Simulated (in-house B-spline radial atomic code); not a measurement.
# Ho¹¹⁺: excited configurations in jj coupling

Aim: the energies of several excited configurations of Ho¹¹⁺ above a reference configuration, each from its own self-consistent run.

Program: in-house B-spline radial atomic code version 1. Level of theory: Dirac-Hartree-Fock, average of configuration, Fermi nucleus, basis-set limit. These are calculated values, not measurements, unless marked.

**1. What is computed**

- element: holmium (Z = 67)
- charge: +11
- electrons: 56
- configuration: 1s2 2s2 2p6 3s2 3p6 3d10 4s2 4p6 4d10 4f-6 4f+2 5s2
- Hamiltonian: Dirac-Coulomb
- nucleus: Fermi, rms radius 5.202 fm

In configurations, a minus sign after the shell means j = l − 1/2 and a plus sign j = l + 1/2; the count of electrons follows.

Input settings:

```ini
Z = 67
electrons = 56.0
configuration = 1s2 2s2 2p6 3s2 3p6 3d10 4s2 4p6 4d10 4f-6 4f+2 5s2
hamiltonian = dirac
method = hf
spin_polarised = False
nucleus = fermi
rms_radius = 5.2022
mass_number = 165
atomic_mass = 164.930329116
speed_of_light = 137.035999084
```

This reference run was done before. Its total energy is -12586.384602 hartree, and its levels are (the highest eight at most):

```
orbital  occupation  energy (eV)  <r> (bohr)
  4s1/2           2      -656.57      0.5161
  4p1/2           2      -573.79      0.5265
  4p3/2           4      -527.56      0.5542
  4d3/2           4      -393.11      0.5777
  4d5/2           6      -376.07      0.5885
  5s1/2           2      -226.93       1.127
  4f5/2           6      -213.49      0.6556
  4f7/2           2      -209.48      0.6648
```

**2. Configuration 1s2 2s2 2p6 3s2 3p6 3d10 4s2 4p6 4d-4 4d+5 4f-6 4f+2 5s2 5p+1**

Changes to the settings of step 1:

```diff
@@ -2,3 +2,3 @@
 electrons = 56.0
-configuration = 1s2 2s2 2p6 3s2 3p6 3d10 4s2 4p6 4d10 4f-6 4f+2 5s2
+configuration = 1s2 2s2 2p6 3s2 3p6 3d10 4s2 4p6 4d-4 4d+5 4f-6 4f+2 5s2 5p+1
 hamiltonian = dirac
```

Main fields of the result record, rounded:

```text
{
  "status": "converged",
  "iterations": 10,
  "energy [hartree]": {"total": -12580.0003631, "kinetic": 13841.5919982, "nuclear": -30634.9357803, "coulomb": 4469.74347339, "exact_exchange": -256.400054394},
  "breit [hartree]": {"gaunt": 13.57517, "retardation": -1.429344, "frequency_dependence": -0.1996563},
  "qed [hartree]": {"self_energy": 9.624555, "uehling": -1.625243, "wichmann_kroll": 0.05528279},
  "recoil [hartree]": 0.02668751,
  "total_with_corrections [hartree]": -12559.9729116,
  "orbitals [hartree, bohr; first row names the columns]": [
    ["name", "occ", "eps", "<r>"],
    ["1s1/2", 2.0, -2064.3789, 0.020736],
    ["2s1/2", 2.0, -356.62642, 0.087453],
    ["2p1/2", 2.0, -339.02822, 0.072985],
    ["2p3/2", 4.0, -307.43822, 0.080103],
    ["3s1/2", 2.0, -87.88208, 0.22859],
    ["3p1/2", 2.0, -80.227551, 0.21882],
    ["3p3/2", 4.0, -73.432391, 0.23189],
    ["3d3/2", 4.0, -60.557187, 0.20532],
    ["3d5/2", 6.0, -58.943065, 0.20926],
    ["4s1/2", 2.0, -24.518659, 0.51426],
    ["4p1/2", 2.0, -21.501621, 0.5243],
    ["4p3/2", 4.0, -19.718768, 0.5516],
    ["4d3/2", 4.0, -14.843368, 0.57317],
    ["4d5/2", 5.0, -14.200641, 0.58382],
    ["4f5/2", 6.0, -8.2142738, 0.64002],
    ["4f7/2", 2.0, -8.0105814, 0.65047],
    ["5s1/2", 2.0, -8.5536411, 1.1143],
    ["5p3/2", 1.0, -7.294568, 1.2293]
  ],
  "sum_r [bohr^k]": {"-1": 457.2537, "1": 22.67634, "2": 15.51106},
  "energy_minus_base [hartree]": 6.38423885,
  "energy_minus_base_with_corrections [hartree]": 6.38543251
}
```

Run time: 1.4 s. Hardware: 1 thread, shared host.

energy_minus_base is the energy less that of the reference run.

**3. 1s2 2s2 2p6 3s2 3p6 3d10 4s2 4p6 4d-4 4d+5 4f-3 4f+5 5s2 9d-1**

Changes to the settings of step 2:

```diff
@@ -2,3 +2,3 @@
 electrons = 56.0
-configuration = 1s2 2s2 2p6 3s2 3p6 3d10 4s2 4p6 4d-4 4d+5 4f-6 4f+2 5s2 5p+1
+configuration = 1s2 2s2 2p6 3s2 3p6 3d10 4s2 4p6 4d-4 4d+5 4f-3 4f+5 5s2 9d-1
 hamiltonian = dirac
```

Result record:

```text
{
  "status": "converged",
  "iterations": 10,
  "energy [hartree]": {"total": -12573.5219122, "kinetic": 13834.8075359, "nuclear": -30585.3064389, "coulomb": 4431.14400501, "exact_exchange": -254.167014253},
  "breit [hartree]": {"gaunt": 13.55956, "retardation": -1.428086, "frequency_dependence": -0.1993101},
  "qed [hartree]": {"self_energy": 9.625094, "uehling": -1.625346, "wichmann_kroll": 0.05528608},
  "recoil [hartree]": 0.0266872,
  "total_with_corrections [hartree]": -12553.5080266,
  "orbitals [hartree, bohr; first row names the columns]": [
    ["name", "occ", "eps", "<r>"],
    ["1s1/2", 2.0, -2065.1172, 0.020736],
    ["2s1/2", 2.0, -357.34145, 0.087451],
    ["2p1/2", 2.0, -339.7483, 0.072982],
    ["2p3/2", 4.0, -308.15313, 0.080103],
    ["3s1/2", 2.0, -88.570658, 0.22856],
    ["3p1/2", 2.0, -80.865336, 0.21867],
    ["3p3/2", 4.0, -74.147623, 0.23194],
    ["3d3/2", 4.0, -61.157168, 0.20495],
    ["3d5/2", 6.0, -59.700167, 0.20946],
    ["4s1/2", 2.0, -25.167848, 0.51395],
    ["4p1/2", 2.0, -22.029612, 0.52372],
    ["4p3/2", 4.0, -20.418659, 0.5511],
    ["4d3/2", 4.0, -15.250212, 0.57251],
    ["4d5/2", 5.0, -15.002853, 0.58178],
    ["4f5/2", 3.0, -8.7829016, 0.63658],
    ["4f7/2", 5.0, -8.6988562, 0.64259],
    ["5s1/2", 2.0, -9.0355684, 1.102],
    ["9d3/2", 1.0, -1.2275563, 7.1161]
  ],
  "sum_r [bohr^k]": {"-1": 456.5129, "1": 28.50301, "2": 70.26567},
  "energy_minus_base [hartree]": 12.8626898,
  "energy_minus_base_with_corrections [hartree]": 12.8503175
}
```

Run time: 1.4 s. Hardware: 1 thread, shared host.

**4. 1s2 2s2 2p6 3s2 3p6 3d10 4s2 4p6 4d10 4f-6 4f+1 5s2 5f-1**

Changes to the settings of step 3:

```diff
@@ -2,3 +2,3 @@
 electrons = 56.0
-configuration = 1s2 2s2 2p6 3s2 3p6 3d10 4s2 4p6 4d-4 4d+5 4f-3 4f+5 5s2 9d-1
+configuration = 1s2 2s2 2p6 3s2 3p6 3d10 4s2 4p6 4d10 4f-6 4f+1 5s2 5f-1
 hamiltonian = dirac
```

Result record:

```text
{
  "status": "converged",
  "iterations": 10,
  "energy [hartree]": {"total": -12582.8163122, "kinetic": 13844.251751, "nuclear": -30634.5619279, "coulomb": 4465.46907183, "exact_exchange": -257.97520714},
  "breit [hartree]": {"gaunt": 13.58058, "retardation": -1.429944, "frequency_dependence": -0.1993079},
  "qed [hartree]": {"self_energy": 9.623962, "uehling": -1.625204, "wichmann_kroll": 0.05528128},
  "recoil [hartree]": 0.02669318,
  "total_with_corrections [hartree]": -12562.7842482,
  "orbitals [hartree, bohr; first row names the columns]": [
    ["name", "occ", "eps", "<r>"],
    ["1s1/2", 2.0, -2064.3732, 0.020736],
    ["2s1/2", 2.0, -356.63079, 0.08746],
    ["2p1/2", 2.0, -339.01671, 0.072991],
    ["2p3/2", 4.0, -307.44466, 0.080114],
    ["3s1/2", 2.0, -87.98661, 0.22866],
    ["3p1/2", 2.0, -80.333172, 0.21891],
    ["3p3/2", 4.0, -73.52941, 0.23199],
    ["3d3/2", 4.0, -60.651294, 0.20547],
    ["3d5/2", 6.0, -59.037142, 0.20903],
    ["4s1/2", 2.0, -24.690146, 0.51455],
    ["4p1/2", 2.0, -21.659706, 0.5245],
    ["4p3/2", 4.0, -19.915339, 0.55182],
    ["4d3/2", 4.0, -14.999954, 0.57327],
    ["4d5/2", 6.0, -14.302899, 0.58418],
    ["4f5/2", 6.0, -8.3806789, 0.63878],
    ["4f7/2", 1.0, -8.2006895, 0.64793],
    ["5s1/2", 2.0, -8.6211942, 1.1089],
    ["5f5/2", 1.0, -4.0118028, 1.7647]
  ],
  "sum_r [bohr^k]": {"-1": 457.2481, "1": 23.12872, "2": 17.17835},
  "energy_minus_base [hartree]": 3.56828978,
  "energy_minus_base_with_corrections [hartree]": 3.5740959
}
```

It took 1.3 s on 1 thread, shared host.

**5. Configuration 1s2 2s2 2p6 3s2 3p6 3d10 4s2 4p6 4d10 4f-3 4f+4 5s2 7d+1**

Changes to the settings of step 4:

```diff
@@ -2,3 +2,3 @@
 electrons = 56.0
-configuration = 1s2 2s2 2p6 3s2 3p6 3d10 4s2 4p6 4d10 4f-6 4f+1 5s2 5f-1
+configuration = 1s2 2s2 2p6 3s2 3p6 3d10 4s2 4p6 4d10 4f-3 4f+4 5s2 7d+1
 hamiltonian = dirac
```

Result record:

```text
{
  "status": "converged",
  "iterations": 10,
  "energy [hartree]": {"total": -12580.7433532, "kinetic": 13841.9967386, "nuclear": -30612.3956392, "coulomb": 4445.14350659, "exact_exchange": -255.487959219},
  "breit [hartree]": {"gaunt": 13.57137, "retardation": -1.430105, "frequency_dependence": -0.1993559},
  "qed [hartree]": {"self_energy": 9.624853, "uehling": -1.625245, "wichmann_kroll": 0.05528264},
  "recoil [hartree]": 0.02669076,
  "total_with_corrections [hartree]": -12560.7198665,
  "orbitals [hartree, bohr; first row names the columns]": [
    ["name", "occ", "eps", "<r>"],
    ["1s1/2", 2.0, -2064.7065, 0.020736],
    ["2s1/2", 2.0, -356.97298, 0.087462],
    ["2p1/2", 2.0, -339.35533, 0.072991],
    ["2p3/2", 4.0, -307.78699, 0.080116],
    ["3s1/2", 2.0, -88.336275, 0.22864],
    ["3p1/2", 2.0, -80.626116, 0.21878],
    ["3p3/2", 4.0, -73.909679, 0.23205],
    ["3d3/2", 4.0, -60.900907, 0.20511],
    ["3d5/2", 6.0, -59.453188, 0.20925],
    ["4s1/2", 2.0, -25.011701, 0.51422],
    ["4p1/2", 2.0, -21.852112, 0.52408],
    ["4p3/2", 4.0, -20.294169, 0.55133],
    ["4d3/2", 4.0, -15.069617, 0.57326],
    ["4d5/2", 6.0, -14.778563, 0.58282],
    ["4f5/2", 3.0, -8.6115639, 0.63832],
    ["4f7/2", 4.0, -8.5659117, 0.64349],
    ["5s1/2", 2.0, -8.8913073, 1.1039],
    ["7d5/2", 1.0, -2.2489827, 3.7987]
  ],
  "sum_r [bohr^k]": {"-1": 456.9172, "1": 25.14917, "2": 29.77538},
  "energy_minus_base [hartree]": 5.64124875,
  "energy_minus_base_with_corrections [hartree]": 5.6384776
}
```

Run time: 1.3 s. Hardware: 1 thread, shared host.

**6. The excitation energies**

| net move | configuration | energy above the reference (eV) | with Breit, QED, recoil (eV) | largest <r> (bohr) |
| --- | --- | --- | --- | --- |
| 4f7/2 → 5f5/2 | 1s2 2s2 2p6 3s2 3p6 3d10 4s2 4p6 4d10 4f-6 4f+1 5s2 5f-1 | 97.098 | 97.256 | 1.76 |
| 3×4f5/2 → 2×4f7/2, 7d5/2 | 1s2 2s2 2p6 3s2 3p6 3d10 4s2 4p6 4d10 4f-3 4f+4 5s2 7d+1 | 153.51 | 153.43 | 3.80 |
| 4d5/2 → 5p3/2 | 1s2 2s2 2p6 3s2 3p6 3d10 4s2 4p6 4d-4 4d+5 4f-6 4f+2 5s2 5p+1 | 173.72 | 173.76 | 1.23 |
| 4d5/2, 3×4f5/2 → 3×4f7/2, 9d3/2 | 1s2 2s2 2p6 3s2 3p6 3d10 4s2 4p6 4d-4 4d+5 4f-3 4f+5 5s2 9d-1 | 350.01 | 349.67 | 7.12 |

**Reading.** The energies run from 97.098 eV (4f7/2 → 5f5/2) to 350.01 eV (4d5/2, 3×4f5/2 → 3×4f7/2, 9d3/2). Koopmans' estimate of the ionisation threshold is 209.48 eV; 1 configuration exceeds it by over 2 % and could autoionise. These are averages over configurations, without correlation, not spectroscopic levels.
